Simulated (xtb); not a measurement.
# OsP4H14 (cis-OsH2(PH3)4) at GFN2-xTB

Wanted: a geometry optimisation of OsP4H14 (cis-OsH2(PH3)4). 

The calculation is run with xtb 6.7.1 later snapshot.

4 further runs of the same task are left out: 1 that didn't finish, 3 set aside as unsound or not needed.

**1. Starting point**

The species is OsP4H14 (19 atoms), meant as a singlet with charge 0. As SMILES, `[H][Os]([H])(<-[PH3])(<-[PH3])(<-[PH3])<-[PH3]`. Geometry: a GFN2-xTB relaxation, a rough one for these elements and not checked as a minimum. The run starts from this shape.

Some bond lengths: Os1–P3 2.275 Å, Os1–P8 2.276 Å, Os1–P12 2.271 Å, Os1–P16 2.272 Å, Os1–H2 1.608 Å, P3–H4 1.392 Å, P3–H5 1.398 Å, P3–H6 1.392 Å, Os1–H7 1.608 Å, P8–H9 1.393 Å, P8–H10 1.392 Å, P8–H11 1.398 Å, P12–H13 1.395 Å, P12–H14 1.395 Å, P12–H15 1.387 Å, P16–H17 1.395 Å. Some angles: P3–Os1–P8 95.5°, P3–Os1–P12 92.9°, P3–Os1–P16 93.0°, P8–Os1–P12 92.9°, P8–Os1–P16 93.1°, P12–Os1–P16 171.0°, Os1–P3–H4 122.2°, Os1–P3–H5 124.1°, Os1–P3–H6 122.3°, P3–Os1–H7 88.9°.

**2. A geometry optimisation at GFN2-xTB**

The input, detailed.inp:

```
$chrg 0
$spin 0
$end
```

The input, start.xyz:

```xyz
19
cis-OsH2(PH3)4
Os     0.396500    -0.003940     0.424160
H      0.390620     0.025550     2.031690
P      0.577260    -0.047140    -1.843470
H      1.260770     0.936510    -2.553090
H     -0.513740    -0.027910    -2.717440
H      1.199150    -1.092210    -2.520750
H      2.001100    -0.044040     0.520730
P     -1.877970     0.057170     0.461260
H     -2.581810     1.102040     1.054730
H     -2.639280    -0.927530     1.084680
H     -2.681750     0.064230    -0.682770
P      0.575560     2.258390     0.512220
H     -0.494910     3.098420     0.819510
H      0.991580     3.032150    -0.571350
H      1.442050     2.865000     1.409210
P      0.462750    -2.268890     0.592280
H     -0.650290    -3.044590     0.917300
H      1.290230    -2.884040     1.519790
H      0.852180    -3.099180    -0.458680
```

The run is started by

```bash
$ xtb -I detailed.inp -o vtight --gfn2 -P 1 -- start.xyz > run.log 2> xtb.err
```

Log:

```text
* xtb version 6.7.1
[...]
          :  # basis functions                  64          :
[...]
          :  # electrons                        42          :
[...]
          :  Hamiltonian                  GFN2-xTB          :
[...]
          :  net charge                          0          :
          :  unpaired electrons                  0          :
[...]
   *** convergence criteria satisfied after 17 iterations ***
[...]
   *** GEOMETRY OPTIMIZATION CONVERGED AFTER 15 ITERATIONS ***
[...]
   *** convergence criteria satisfied after 3 iterations ***
[...]
         ::                     SUMMARY                     ::
         :::::::::::::::::::::::::::::::::::::::::::::::::::::
         :: total energy             -20.603007589879 Eh    ::
         :: gradient norm              0.000073615097 Eh/a0 ::
         :: HOMO-LUMO gap              3.136242491158 eV    ::
         ::.................................................::
         :: SCC energy               -20.753223269159 Eh    ::
         :: -> isotropic ES           -0.004865334674 Eh    ::
         :: -> anisotropic ES          0.006009170937 Eh    ::
         :: -> anisotropic XC          0.002409229003 Eh    ::
         :: -> dispersion             -0.020649003854 Eh    ::
         :: repulsion energy           0.150215679280 Eh    ::
         :: add. restraining           0.000000000000 Eh    ::
         :: total charge              -0.000000000000 e     ::
         :::::::::::::::::::::::::::::::::::::::::::::::::::::
[...]
        21        2.0000           -0.3326169              -9.0510 (HOMO)
        22                         -0.2173621              -5.9147 (LUMO)
[...]
     #   Z          covCN         q      C6AA      α(0)
     1  76          5.813    -0.288   362.933    31.298
     2   1          0.957    -0.068     4.556     3.336
     3  15          4.147    -0.116   165.494    23.109
     4   1          0.977     0.068     2.106     2.268
     5   1          0.977     0.054     2.263     2.351
     6   1          0.977     0.068     2.106     2.268
     7   1          0.957    -0.068     4.554     3.335
     8  15          4.146    -0.116   165.492    23.109
     9   1          0.977     0.068     2.106     2.268
    10   1          0.977     0.068     2.106     2.268
    11   1          0.977     0.054     2.263     2.351
    12  15          4.088    -0.095   164.504    23.040
    13   1          0.977     0.071     2.070     2.248
    14   1          0.977     0.071     2.070     2.248
[...]
molecular dipole:
                 x           y           z       tot (Debye)
 q only:       -0.536       0.004      -0.572
   full:       -1.068       0.007      -1.139       3.969
molecular quadrupole (traceless):
[...]
          | TOTAL ENERGY              -20.603007589879 Eh   |
          | GRADIENT NORM               0.000073615097 Eh/α |
          | HOMO-LUMO GAP               3.136242491158 eV   |
           -------------------------------------------------
[...]
```

Standard error:

```text
normal termination of xtb
```

It also wrote xtbopt.xyz:

```text
19
 energy: -20.603007589879 gnorm: 0.000073615097 xtb: 6.7.1
Os           0.39781958245489       -0.00268575157231        0.42458860545238
H            0.39168115798188        0.02568751328533        2.03220696492661
P            0.57477028222751       -0.04731870020242       -1.84333769499290
H            1.25178025081072        0.93752660092909       -2.55742361271381
H           -0.51997114925615       -0.03316255628087       -2.71216465404505
H            1.19730657350050       -1.09144170499738       -2.52191117088754
H            2.00239394436347       -0.04220669943477        0.52113011846029
P           -1.87635285942363        0.05636231062543        0.45647834524805
H           -2.58676330326177        1.09896681191077        1.04506736132677
H           -2.63844693103163       -0.92991938226952        1.07667806910478
H           -2.67358318868102        0.05879400976913       -0.69152197994907
P            0.57860601860766        2.26007950064220        0.51540715474340
H           -0.49126726434952        3.09952909631452        0.82606714267399
H            0.99476890251857        3.03594249090440       -0.56655164629522
H            1.44598945570435        2.86366645913177        1.41355048114346
P            0.46287381731705       -2.26715825133181        0.59449021884126
H           -0.64911709816516       -3.03974442382893        0.92989834465609
H            1.29667164730249       -2.88276628215658        1.51599228545226
H            0.84084016137978       -3.10016104143805       -0.45863433314575
```

Run time: 0.25 s. Hardware: 1 thread of Arm Neoverse V1, shared host.

Steps, from the record of the run:

| step | energy from the first frame kept (eV) |
| --- | --- |
| 0 | 0.0000 |
| 1 | 0.0000 |
| 2 | 0.0000 |
| 3 | 0.0000 |
| 4 | 0.0000 |
| 5 | 0.0001 |
| 6 | 0.0000 |
| 7 | 0.0000 |
| 8 | -0.0001 |
| 9 | -0.0001 |
| 10 | -0.0001 |
| 11 | 0.0000 |
| 12 | -0.0001 |
| 13 | -0.0001 |
| 14 | -0.0001 |

After the run. Some bond lengths: Os1–P3 2.275 Å, Os1–P8 2.275 Å, Os1–P12 2.272 Å, Os1–P16 2.272 Å, Os1–H2 1.608 Å, P3–H4 1.392 Å, P3–H5 1.398 Å, P3–H6 1.392 Å, Os1–H7 1.608 Å, P8–H9 1.392 Å, P8–H10 1.392 Å, P8–H11 1.398 Å, P12–H13 1.395 Å, P12–H14 1.395 Å, P12–H15 1.387 Å, P16–H17 1.395 Å. Some angles: P3–Os1–P8 95.3°, P3–Os1–P12 93.0°, P3–Os1–P16 93.0°, P8–Os1–P12 93.0°, P8–Os1–P16 93.1°, P12–Os1–P16 171.0°, Os1–P3–H4 122.4°, Os1–P3–H5 124.0°, Os1–P3–H6 122.4°, P3–Os1–H7 89.0°.

**3. Results**

At GFN2-xTB:

```
                      quantity          value
       total energy at the end   -20.60301 Eh
                 dipole moment         3.97 D
                   HOMO energy       -9.05 eV
                   LUMO energy       -5.91 eV
                 HOMO–LUMO gap        3.14 eV
             dispersion energy  -54.21 kJ/mol
mean polarisability (D4 model)    157.3 bohr³
```

At the final geometry: Some bond lengths: Os1–P3 2.275 Å, Os1–P8 2.275 Å, Os1–P12 2.272 Å, Os1–P16 2.272 Å, Os1–H2 1.608 Å, P3–H4 1.392 Å, P3–H5 1.398 Å, P3–H6 1.392 Å, Os1–H7 1.608 Å, P8–H9 1.392 Å, P8–H10 1.392 Å, P8–H11 1.398 Å, P12–H13 1.395 Å, P12–H14 1.395 Å, P12–H15 1.387 Å, P16–H17 1.395 Å. Some angles: P3–Os1–P8 95.3°, P3–Os1–P12 93.0°, P3–Os1–P16 93.0°, P8–Os1–P12 93.0°, P8–Os1–P16 93.1°, P12–Os1–P16 171.0°, Os1–P3–H4 122.4°, Os1–P3–H5 124.0°, Os1–P3–H6 122.4°, P3–Os1–H7 89.0°. The optimisation took 15 steps and changed the energy by -0.000 eV. Mulliken charges run from -0.29 on Os1 to +0.09 on H18.
